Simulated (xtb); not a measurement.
# GFN1-xTB run of CH4BNSn (SMILES [BH2][SnH2][C]#N)

Wanted: a structure relaxation of CH4BNSn. 

Program for the calculation: xtb 6.7.1.

4 further runs of the same task are left out: 1 that didn't finish, 3 set aside as unsound or not needed.

### 1 The molecule

CH4BNSn has 8 atoms, charge 0, and is taken as a singlet. As SMILES, `[BH2][SnH2][C]#N`. The shape comes from GFN2-xTB, which is rough for such elements, and wasn't checked as a minimum. The run starts from this shape.

Bond lengths: B1–Sn2 2.188 Å, Sn2–C3 2.103 Å, C3–N4 1.143 Å, B1–H5 1.162 Å, B1–H6 1.162 Å, Sn2–H7 1.671 Å, Sn2–H8 1.672 Å. Angles: B1–Sn2–C3 110.5°, Sn2–C3–N4 178.3°, B1–Sn2–H7 119.8°, B1–Sn2–H8 117.5°, C3–Sn2–H7 101.4°, C3–Sn2–H8 100.7°, Sn2–B1–H5 120.7°, Sn2–B1–H6 119.7°, H7–Sn2–H8 104.2°, H5–B1–H6 119.5°.

### 2 A geometry optimisation at GFN1-xTB

detailed.inp reads:

```
$chrg 0
$spin 0
$end
```

geom.xyz reads:

```xyz
8

B     -1.028320     1.345260    -0.284640
Sn    -0.205030    -0.674290    -0.108220
C      1.788250    -0.600850     0.558610
N      2.870340    -0.526710     0.920210
H     -1.412340     1.742270    -1.306830
H     -1.069800     2.034960     0.650190
H     -0.064220    -1.634110    -1.468650
H     -0.878880    -1.686540     1.039330
```

Started as:

```bash
xtb geom.xyz --input detailed.inp --gfn 1 -o vtight > out.txt
```

Log:

```text
* xtb version 6.7.1
[...]
          :  # basis functions                  30          :
[...]
          :  # electrons                        20          :
[...]
          :  Hamiltonian                  GFN1-xTB          :
[...]
          :  net charge                          0          :
          :  unpaired electrons                  0          :
[...]
   *** convergence criteria satisfied after 10 iterations ***
[...]
   *** GEOMETRY OPTIMIZATION CONVERGED AFTER 122 ITERATIONS ***
[...]
   *** convergence criteria satisfied after 3 iterations ***
[...]
         ::                     SUMMARY                     ::
         :::::::::::::::::::::::::::::::::::::::::::::::::::::
         :: total energy             -11.240029256591 Eh    ::
         :: gradient norm              0.000075309728 Eh/a0 ::
         :: HOMO-LUMO gap              2.915140096768 eV    ::
         ::.................................................::
         :: SCC energy               -11.381252565984 Eh    ::
         :: -> electrostatic           0.015995856642 Eh    ::
         :: repulsion energy           0.143562152908 Eh    ::
         :: dispersion energy         -0.002338843515 Eh    ::
         :: halogen bond corr.         0.000000000000 Eh    ::
         :: add. restraining           0.000000000000 Eh    ::
         :: total charge              -0.000000000000 e     ::
         :::::::::::::::::::::::::::::::::::::::::::::::::::::
[...]
        10        2.0000           -0.4452150             -12.1149 (HOMO)
        11                         -0.3380855              -9.1998 (LUMO)
[...]
     #   Z sym  total        # sym  WBO       # sym  WBO       # sym  WBO
 ---------------------------------------------------------------------------
     1   5 B    2.972 --     6 H    0.981     5 H    0.979     2 Sn   0.671
                             8 H    0.120     7 H    0.118
     2  50 Sn   2.980 --     3 C    0.778     8 H    0.742     7 H    0.741
                             1 B    0.671
     3   6 C    3.899 --     4 N    2.912     2 Sn   0.778
     4   7 N    3.008 --     3 C    2.912
     5   1 H    0.998 --     1 B    0.979
     6   1 H    0.999 --     1 B    0.981
     7   1 H    1.000 --     2 Sn   0.741     1 B    0.118
     8   1 H    1.000 --     2 Sn   0.742     1 B    0.120
 ---------------------------------------------------------------------------
[...]
          | TOTAL ENERGY              -11.240029256591 Eh   |
          | GRADIENT NORM               0.000075309728 Eh/α |
          | HOMO-LUMO GAP               2.915140096768 eV   |
           -------------------------------------------------
[...]
```

Standard error:

```text
normal termination of xtb
```

Wall time 1.2 s (1 thread of Intel Xeon at 2.70GHz, shared host).

Step by step:

```
step  energy from the first frame kept (eV)
   0                                 0.0000
   5                                -0.0229
  10                                -0.0232
  15                                -0.0234
  20                                -0.0236
  25                                -0.0239
  30                                -0.0244
  35                                -0.0250
  40                                -0.0264
  45                                -0.0247
  50                                -0.0274
  55                                -0.0279
  60                                -0.0286
  65                                -0.0300
  70                                -0.0301
  75                                -0.0304
  80                                -0.0307
  85                                -0.0310
  90                                -0.0316
  95                                -0.0318
 100                                -0.0319
 105                                -0.0320
 110                                -0.0320
 115                                -0.0321
 120                                -0.0321
 121                                -0.0321
```

After the run. Bond lengths: B1–Sn2 2.209 Å, Sn2–C3 2.104 Å, C3–N4 1.151 Å, B1–H5 1.182 Å, B1–H6 1.181 Å, Sn2–H7 1.671 Å, Sn2–H8 1.672 Å. Angles: B1–Sn2–C3 112.9°, Sn2–C3–N4 178.5°, B1–Sn2–H7 115.5°, B1–Sn2–H8 115.0°, C3–Sn2–H7 103.5°, C3–Sn2–H8 103.3°, Sn2–B1–H5 120.4°, Sn2–B1–H6 122.5°, H7–Sn2–H8 105.3°, H5–B1–H6 117.2°.

### 3 Outcome

Level: GFN1-xTB.

| quantity | value |
| --- | --- |
| total energy at the end | -11.24003 Eh |
| dipole moment | 4.83 D |
| HOMO energy | -12.11 eV |
| LUMO energy | -9.20 eV |
| HOMO–LUMO gap | 2.92 eV |
| dispersion energy | -6.14 kJ/mol |

What this shows: At the final geometry: Bond lengths: B1–Sn2 2.209 Å, Sn2–C3 2.104 Å, C3–N4 1.151 Å, B1–H5 1.182 Å, B1–H6 1.181 Å, Sn2–H7 1.671 Å, Sn2–H8 1.672 Å. Angles: B1–Sn2–C3 112.9°, Sn2–C3–N4 178.5°, B1–Sn2–H7 115.5°, B1–Sn2–H8 115.0°, C3–Sn2–H7 103.5°, C3–Sn2–H8 103.3°, Sn2–B1–H5 120.4°, Sn2–B1–H6 122.5°, H7–Sn2–H8 105.3°, H5–B1–H6 117.2°. The optimisation took 122 steps and changed the energy by -0.032 eV.
